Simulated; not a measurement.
# Si2SnSe2: from a guess to a relaxed structure, part 3 of 4

Aim: relax a trial structure of Si2SnSe2 and see where it ends.

DFT PBE, scalar-relativistic, plane waves, PAW. The steps go on from the part before.

## 4. Relaxation on the finer mesh

The end of the coarse run is made exact in the group found at a tolerance of 0.06 Å and reduced to its primitive cell.

Contents of input.yaml:

```yaml
crystal:
  lattice:
    - [3.5441742291, 0.0, 0.0]
    - [-1.7720871146, 3.0693449179, 0.0]
    - [0.0, 0.0, 21.2090101566]
  atoms:
    - { symbol: Si, position: [0.6666666667, 0.3333333333, 0.1900105585] }
    - { symbol: Si, position: [0.3333333333, 0.6666666667, 0.6900105585] }
    - { symbol: Si, position: [0.6666666667, 0.3333333333, 0.3099894415] }
    - { symbol: Si, position: [0.3333333333, 0.6666666667, 0.8099894415] }
    - { symbol: Sn, position: [0.0, 0.0, 0.0] }
    - { symbol: Sn, position: [0.0, 0.0, 0.5] }
    - { symbol: Se, position: [0.3333333333, 0.6666666667, 0.1200401003] }
    - { symbol: Se, position: [0.6666666667, 0.3333333333, 0.6200401003] }
    - { symbol: Se, position: [0.3333333333, 0.6666666667, 0.3799598997] }
    - { symbol: Se, position: [0.6666666667, 0.3333333333, 0.8799598997] }
basis:
  ecutwfc: 420
kpoints:
  mp_grid: { grid: [12, 12, 2] }
hamiltonian:
  xc: pbe
scf:
  occupations: { method: gaussian, width: 0.1 }
output:
  forces: true
  stress: true
  eigenvalues: true
relax:
  adjacent_minimum: "off"
  f_tol: 0.01
  max_steps: 80
  cell: { stress_tol: 0.05 }
```

Command:

```bash
dft run input.yaml --threads 1 --pin off --max-ram 2560MiB --backend cpu --events-out ev --progress --plain --runs-dir out
```

What it wrote:

```text
Warning: RAYON_NUM_THREADS=1 ignored (pool sized by the plan → 1); use --threads N
Engine: dft, x86_64-unknown-linux-gnu
Pseudopotentials: kind: paw
Pseudopotential: Si, paw, valence charge 4, recommended cutoff 420 eV (normal), Si.paw
Pseudopotential: Sn, paw, valence charge 14, recommended cutoff 420 eV (normal), Sn.paw
Pseudopotential: Se, paw, valence charge 16, recommended cutoff 420 eV (normal), Se.paw
Functional definition: PBE
  parameter kappa = 0.804
  parameter beta = 0.06672455060314922
  exchange = pbe_x(kappa = kappa, mu = beta*pi^2/3)
  correlation = pbe_c(beta = beta)
Crystal: 10 atoms, lattice volume = 230.718 Å³
Basis set: ecut = 420 eV, 4457 PW (Γ), exchange–correlation on 48×48×288 points (8 copies of the dense FFT grid, shifted against one another)
Bands: 65, of which v1, the nominal top of the filled ones, is band 54 counted from 1 (53 counted from 0)
Symmetry: 24 space group operations
Space group: P63/mmc (ITA 194), of the structure as read, at distance tolerance 6.1e-5 Å
k-points: 38 of 288
Non-local potential: Si, projectors of the file, l = 0: 2, l = 1: 2, l = 2: 2
Non-local potential: Sn, projectors of the file, l = 0: 2, l = 1: 2, l = 2: 2, l = 3: 2
Non-local potential: Se, projectors of the file, l = 0: 2, l = 1: 2, l = 2: 3, l = 3: 1
PAW form: soft (Blöchl's): semilocal exchange-correlation on the pseudo side does not see the compensation charge
PAW one-centre angular grid: Si, 110 points (default); XC on 64 Gauss nodes
PAW one-centre angular grid: Sn, 590 points (default); XC on 64 Gauss nodes
PAW one-centre angular grid: Se, 590 points (default); XC on 64 Gauss nodes
Initial density: superposition of atomic densities (neutral atoms: chi_scale 0, normalization atom), corrected by the library's trained network
Initial wavefunctions: pseudopotential atomic-orbital guess
Functional: x = pbe(κ = 0.804, μ = 0.2195149727645171), c = pbe(β = 0.06672455060314922)
SCF iter   1: F=—  HF=-36466.091172 eV  |F-HF|=—  |Δ(HF+E_count)|=         —  Δρ=3.80e-3  dr2=4.00e-1  ethr=1.77e-3  ⟨swp⟩=6.3  Hψ=9483  notcnv=0
preconditioner: auto → Kerker (q_TF=auto, 2.404 Å⁻¹)  [metal: Δε(μ)=0.051 eV  Ē_g=8.173 eV  σ=0.100 eV  W_gap=0.28  n_scr=70 (ndim 8)  ℏωp=16.9 eV  f_vac=0.000  D(μ)=6.26/eV (n_scr^D=44)]
SCF iter   2: F=—  HF=-36466.068294 eV  |F-HF|=—  |Δ(HF+E_count)|=   2.29e-2  Δρ=2.23e-3  dr2=1.37e-1  ethr=3.70e-4  ⟨swp⟩=1.1  Hψ=2854  notcnv=0
SCF iter   3: F=—  HF=-36466.056414 eV  |F-HF|=—  |Δ(HF+E_count)|=   1.19e-2  Δρ=7.13e-4  dr2=7.76e-3  ethr=1.27e-4  ⟨swp⟩=2.0  Hψ=2610  notcnv=0
SCF iter   4: F=—  HF=-36466.054760 eV  |F-HF|=—  |Δ(HF+E_count)|=   1.65e-3  Δρ=4.74e-4  dr2=1.34e-3  ethr=7.18e-6  ⟨swp⟩=2.0  Hψ=4344  notcnv=0
SCF iter   5: F=—  HF=-36466.054679 eV  |F-HF|=—  |Δ(HF+E_count)|=   8.17e-5  Δρ=1.87e-4  dr2=1.26e-4  ethr=1.24e-6  ⟨swp⟩=2.4  Hψ=3163  notcnv=0
SCF iter   6: F=—  HF=-36466.054660 eV  |F-HF|=—  |Δ(HF+E_count)|=   1.85e-5  Δρ=6.93e-5  dr2=1.72e-5  ethr=1.16e-7  ⟨swp⟩=2.0  Hψ=3581  notcnv=0
SCF iter   7: F=—  HF=-36466.054669 eV  |F-HF|=—  |Δ(HF+E_count)|=   9.21e-6  Δρ=1.75e-5  dr2=1.66e-6  ethr=1.60e-8  ⟨swp⟩=2.0  Hψ=4484  notcnv=0  defer=51
SCF iter   8: F=—  HF=-36466.054670 eV  |F-HF|=—  |Δ(HF+E_count)|=   3.46e-7  Δρ=6.19e-6  dr2=1.57e-7  ethr=1.54e-9  ⟨swp⟩=2.0  Hψ=3061  notcnv=0  defer=51
SCF iter   9: F=-36466.054670 eV  HF=-36466.054670 eV  |F-HF|=4.95e-10  |Δ(HF+E_count)|=   5.00e-8  Δρ=1.39e-6  dr2=7.09e-9  ethr=9.26e-11  ⟨swp⟩=9.6  Hψ=10027  notcnv=0
SCF 1 converged in 9 iterations: F = -36466.054670 eV  dr2 = 7.09e-9
relax step   1: F+E_penalty+E_count = -36466.05466984 eV  Δ(F+E_penalty+E_count) = +0.000e0 eV  max|allowed force component| = 7.392e-2 eV/Å  Δτ_max = 0.0000 Å  P = +0.113 GPa  Ω = 230.718 Å³  (9 SCF iters, dr2 threshold 1.00e-7 eV, accepted)
[... from here on, the SCF cycles and remarks between the steps are left out ...]
relax step   2: F+E_penalty+E_count = -36466.06343435 eV  Δ(F+E_penalty+E_count) = -8.765e-3 eV  max|allowed force component| = 9.255e-2 eV/Å  Δτ_max = 0.0166 Å  P = -0.017 GPa  Ω = 231.386 Å³  energy of the carried Pulay correction = -6.940e-5 eV  (6 SCF iters, dr2 threshold 1.00e-6 eV, accepted)
relax step   3: F+E_penalty+E_count = -36466.06672181 eV  Δ(F+E_penalty+E_count) = -3.287e-3 eV  max|allowed force component| = 1.067e-1 eV/Å  Δτ_max = 0.0185 Å  P = +0.409 GPa  Ω = 231.759 Å³  energy of the carried Pulay correction = -1.081e-4 eV  (7 SCF iters, dr2 threshold 5.35e-7 eV, accepted)
relax step   4: F+E_penalty+E_count = -36466.07216781 eV  Δ(F+E_penalty+E_count) = -5.446e-3 eV  max|allowed force component| = 2.244e-2 eV/Å  Δτ_max = 0.0150 Å  P = +0.123 GPa  Ω = 233.087 Å³  energy of the carried Pulay correction = -2.452e-4 eV  (6 SCF iters, dr2 threshold 1.00e-6 eV, accepted)
relax step   5: F+E_penalty+E_count = -36466.07680151 eV  Δ(F+E_penalty+E_count) = -4.634e-3 eV  max|allowed force component| = 7.997e-2 eV/Å  Δτ_max = 0.0311 Å  P = -0.069 GPa  Ω = 235.651 Å³  energy of the carried Pulay correction = -5.078e-4 eV  (8 SCF iters, dr2 threshold 1.32e-7 eV, accepted)
relax step   6: F+E_penalty+E_count = -36466.09623417 eV  Δ(F+E_penalty+E_count) = -1.943e-2 eV  max|allowed force component| = 2.659e-1 eV/Å  Δτ_max = 0.0889 Å  P = -0.441 GPa  Ω = 243.007 Å³  energy of the carried Pulay correction = -1.245e-3 eV  (8 SCF iters, dr2 threshold 4.00e-7 eV, accepted)
relax step   7: F+E_penalty+E_count = -36466.16558630 eV  Δ(F+E_penalty+E_count) = -6.935e-2 eV  max|allowed force component| = 3.332e-1 eV/Å  Δτ_max = 0.1245 Å  P = -0.846 GPa  Ω = 252.082 Å³  energy of the carried Pulay correction = -2.124e-3 eV  (6 SCF iters, dr2 threshold 1.00e-6 eV, accepted)
relax step   8: F+E_penalty+E_count = -36466.20948392 eV  Δ(F+E_penalty+E_count) = -4.390e-2 eV  max|allowed force component| = 9.808e-2 eV/Å  Δτ_max = 0.0980 Å  P = +0.305 GPa  Ω = 257.510 Å³  energy of the carried Pulay correction = -2.635e-3 eV  (6 SCF iters, dr2 threshold 1.00e-6 eV, accepted)
relax step   9: F+E_penalty+E_count = -36466.21045437 eV  Δ(F+E_penalty+E_count) = -9.705e-4 eV  max|allowed force component| = 6.500e-2 eV/Å  Δτ_max = 0.0244 Å  P = +0.222 GPa  Ω = 255.190 Å³  energy of the carried Pulay correction = -2.418e-3 eV  (6 SCF iters, dr2 threshold 6.01e-7 eV, accepted)
relax step  10: F+E_penalty+E_count = -36466.21510199 eV  Δ(F+E_penalty+E_count) = -4.648e-3 eV  max|allowed force component| = 4.644e-2 eV/Å  Δτ_max = 0.0134 Å  P = -0.136 GPa  Ω = 257.759 Å³  energy of the carried Pulay correction = -2.658e-3 eV  (5 SCF iters, dr2 threshold 1.00e-6 eV, accepted)
relax step  11: F+E_penalty+E_count = -36466.21563562 eV  Δ(F+E_penalty+E_count) = -5.336e-4 eV  max|allowed force component| = 9.144e-3 eV/Å  Δτ_max = 0.0080 Å  P = +0.008 GPa  Ω = 257.652 Å³  energy of the carried Pulay correction = -2.648e-3 eV  (5 SCF iters, dr2 threshold 1.41e-7 eV, accepted)
relax step  12: F+E_penalty+E_count = -36466.22764408 eV  Δ(F+E_penalty+E_count) = -1.201e-2 eV  max|allowed force component| = 8.544e-3 eV/Å  Δτ_max = 0.0000 Å  P = +0.069 GPa  Ω = 257.652 Å³  stress off target by 1.85e-1 GPa  SCF on the basis re-selected at this cell (its energy is not comparable with the rows above)  (7 SCF iters)
relax step  13: F+E_penalty+E_count = -36466.22884951 eV  Δ(F+E_penalty+E_count) = -1.205e-3 eV  max|allowed force component| = 1.035e-2 eV/Å  Δτ_max = 0.0201 Å  P = +0.026 GPa  Ω = 259.497 Å³  energy of the carried Pulay correction = -1.706e-4 eV  (6 SCF iters, dr2 threshold 8.58e-8 eV, accepted)
relax step  14: F+E_penalty+E_count = -36466.22897330 eV  Δ(F+E_penalty+E_count) = -1.238e-4 eV  max|allowed force component| = 4.185e-3 eV/Å  Δτ_max = 0.0099 Å  P = +0.049 GPa  Ω = 259.746 Å³  energy of the carried Pulay correction = -1.949e-4 eV  (7 SCF iters, dr2 threshold 8.22e-9 eV, accepted)
relax step  15: F+E_penalty+E_count = -36466.22902708 eV  Δ(F+E_penalty+E_count) = -5.378e-5 eV  max|allowed force component| = 2.668e-4 eV/Å  Δτ_max = 0.0062 Å  P = +0.005 GPa  Ω = 260.558 Å³  energy of the carried Pulay correction = -2.721e-4 eV  (6 SCF iters, dr2 threshold 1.02e-8 eV, accepted)
relax step  16: F+E_penalty+E_count = -36466.22931359 eV  Δ(F+E_penalty+E_count) = -2.865e-4 eV  max|allowed force component| = 2.456e-4 eV/Å  Δτ_max = 0.0000 Å  P = +0.004 GPa  Ω = 260.558 Å³  stress off target by 4.70e-3 GPa  SCF on the basis re-selected at this cell (its energy is not comparable with the rows above)  (6 SCF iters)
basis re-selected at this cell: Δ(F+E_penalty+E_count) = -2.865e-4 eV, ΔP = -0.001 GPa vs the last step (what re-selecting the basis moved, of the pressure what is left beyond the Pulay correction that the steps carried, after the strain that the cell walked since its last selection, with what the two solves' SCF thresholds leave and, on support functions, any second-order correction that the steps lacked; it is no measure of the basis error at this ecutwfc). This SCF's stress stands 4.70e-3 GPa from its target on what of the cell is left free (relax.cell.stress_tol is 5.00e-2 GPa) and its largest allowed force component is 2.46e-4 eV/Å (relax.f_tol is 1.00e-2 eV/Å): within both
SCF converged after 6 iterations
Free energy (F): -36466.229314 eV
Harris-Foulkes:  -36466.229314 eV  (|F-HF|=5.82e-11)
Internal energy: -36466.212123 eV  (E = F + TS)
E sigma→0 (E₀):  -36466.220718 eV
Entropy (-TS):   -0.017190 eV (-1.719 meV/atom)
Fermi energy:    7.552577 eV
--- Per-component energies (eV) ---
  E_band       = -1866.958775
  E_kinetic    = 992.115600
  E_local      = -17542.920716  (includes V_loc(G=0)·N_el)
  E_nonlocal   = -2341.170629
  E_hartree    = 8813.160732
  E_xc         = -1399.239640
  E_vxc        = -765.930643  (∫ρ·V_xc dr)
  E_paw        = -17961.293859  (= ΣΔE_a)
  E_vpaw       = 164.629318  (= ΣTr[D̂ρ^β])
  E_aug_tail   = -0.002371  (compensation charges beyond the density's cutoff)
  E_ewald      = -7026.861240
  E_smearing   = -0.017190  (= −TS)
  E_closure    = 0.000000  (closes the sum)
  Σ components = -36466.229314   (vs F -36466.229314, Δ=0.00e0)
--- Forces (eV/Å), atoms counted from 1 ---
  atom   1  Si     0.00000000    -0.00000000     0.00008456
  atom   2  Si    -0.00000000     0.00000000     0.00008456
  atom   3  Si     0.00000000    -0.00000000    -0.00008456
  atom   4  Si    -0.00000000     0.00000000    -0.00008456
  atom   5  Sn     0.00000000     0.00000000    -0.00000000
  atom   6  Sn    -0.00000000     0.00000000     0.00000000
  atom   7  Se     0.00000000    -0.00000000    -0.00024558
  atom   8  Se    -0.00000000     0.00000000    -0.00024558
  atom   9  Se     0.00000000    -0.00000000     0.00024558
  atom  10  Se    -0.00000000     0.00000000     0.00024558
  max |Σ_I F_I| component: 9.54e-17 eV/Å
--- Stress (GPa, compression-positive) ---
        0.003672       0.000000       0.000000
       -0.000000       0.003672      -0.000000
        0.000000      -0.000000       0.004701
  P = ⅓ Tr σ = 0.0040 GPa (0.040 kbar)
--- Band table (eV; the first three rows and the last of 38) ---
  k-point 0: bands = ["-41.1912", "-41.1912", "-41.1912", "-41.1912", "-41.1883", "-41.1883", "-41.1883", "-41.1883", "-41.1883", "-41.1883", "-41.1883", "-41.1883", "-41.1754", "-41.1754", "-41.1754", "-41.1754", "-41.1754", "-41.1754", "-41.1754", "-41.1754", "-14.2737", "-14.2737", "-14.1802", "-14.1802", "-14.1802", "-14.1802", "-14.1600", "-14.1600", "-14.1600", "-14.1600", "-8.0886", "-8.0836", "-8.0682", "-8.0631", "-2.0197", "-1.9826", "-0.7085", "-0.4772", "0.2187", "0.5182", "3.9256", "4.7179", "5.1819", "5.8345", "5.8345", "5.8377", "5.8377", "5.8387", "5.8387", "5.8419", "5.8419", "6.3962", "7.8785", "8.8314", "9.3177", "9.6316", "10.2589", "10.2707", "10.6537", "10.6537", "10.6890", "10.6890", "10.7311", "10.7311", "10.7694"]
[... 3 lines left out ...]
--- Relaxed structure (14 steps of the walk, 14 accepted, 2 SCFs on fresh bases) ---
  F+E_penalty+E_count = -36466.22931359 eV   max|allowed force component| = 2.456e-4 eV/Å   (the final SCF, on the basis selected at the relaxed cell)
  cell:  # Å, volume = 260.5578 Å³
    - [3.4828265627873747, 2.83677943211207e-11, 0.0]
    - [-1.7414132814182546, 3.016216280334921, 0.0]
    - [0.0, 0.0, 24.80331630848851]
  atoms:
    - { symbol: Si, position: [0.6666666666666667, 0.3333333333333333, 0.17141793378053205] }
    - { symbol: Si, position: [0.33333333333333337, 0.6666666666666667, 0.6714179337805323] }
    - { symbol: Si, position: [0.6666666666666667, 0.3333333333333333, 0.32858206621946806] }
    - { symbol: Si, position: [0.33333333333333337, 0.6666666666666667, 0.8285820662194681] }
    - { symbol: Sn, position: [-3.581181252201577e-34, -1.6739139782130822e-34, -1.717628155511848e-19] }
    - { symbol: Sn, position: [-2.7756303731324542e-34, 8.425127364415989e-35, 0.5000000000000001] }
    - { symbol: Se, position: [0.33333333333333337, 0.6666666666666667, 0.1121837556300743] }
    - { symbol: Se, position: [0.6666666666666667, 0.3333333333333333, 0.6121837556300744] }
    - { symbol: Se, position: [0.33333333333333337, 0.6666666666666667, 0.38781624436992573] }
    - { symbol: Se, position: [0.6666666666666667, 0.3333333333333333, 0.8878162443699253] }
```

Wall time 6.4 min (1 thread of Intel Xeon Platinum 8488C (Sapphire Rapids), shared host); peak memory 0.87 GiB.

The steps of the relaxation:

| step | energy from step 1 (eV/cell) | largest force component (eV/Å) | pressure (GPa) | volume (Å³) |
| --- | --- | --- | --- | --- |
| 1 | 0.0000 | 0.0739 | 0.11 | 230.72 |
| 2 | -0.0088 | 0.0926 | -0.02 | 231.39 |
| 3 | -0.0121 | 0.1067 | 0.41 | 231.76 |
| 4 | -0.0175 | 0.0224 | 0.12 | 233.09 |
| 5 | -0.0221 | 0.0800 | -0.07 | 235.65 |
| 6 | -0.0416 | 0.2659 | -0.44 | 243.01 |
| 7 | -0.1109 | 0.3332 | -0.85 | 252.08 |
| 8 | -0.1548 | 0.0981 | 0.30 | 257.51 |
| 9 | -0.1558 | 0.0650 | 0.22 | 255.19 |
| 10 | -0.1604 | 0.0464 | -0.14 | 257.76 |
| 11 | -0.1610 | 0.0091 | 0.01 | 257.65 |
| 12 | -0.1730 | 0.0085 | 0.07 | 257.65 |
| 13 | -0.1742 | 0.0103 | 0.03 | 259.50 |
| 14 | -0.1743 | 0.0042 | 0.05 | 259.75 |
| 15 | -0.1744 | 0.0003 | 0.00 | 260.56 |
| 16 | -0.1746 | 0.0002 | 0.00 | 260.56 |

Step 1 is the start. Steps 12, 16 each repeat the geometry before them on a plane-wave basis chosen anew, so the energy can jump there without any move.

|  | before | after | change |
| --- | --- | --- | --- |
| a (Å) | 3.544 | 3.483 | -1.7 % |
| b (Å) | 3.544 | 3.483 | -1.7 % |
| c (Å) | 21.209 | 24.803 | +16.9 % |
| volume (Å³/atom) | 23.07 | 26.06 | +12.9 % |
| shortest distance (Å) | 2.528 | 2.490 | -1.5 % |
| space group (0.01 Å) | P6_3/mmc | P6_3/mmc | same |

The end holds layers, chains or molecules that no bond joins, and this functional has no dispersion term, so the space between them comes out too large.

The run keeps the 24 symmetry operations of the start, so it could not have lowered the symmetry.

[end of part 3 of 4]
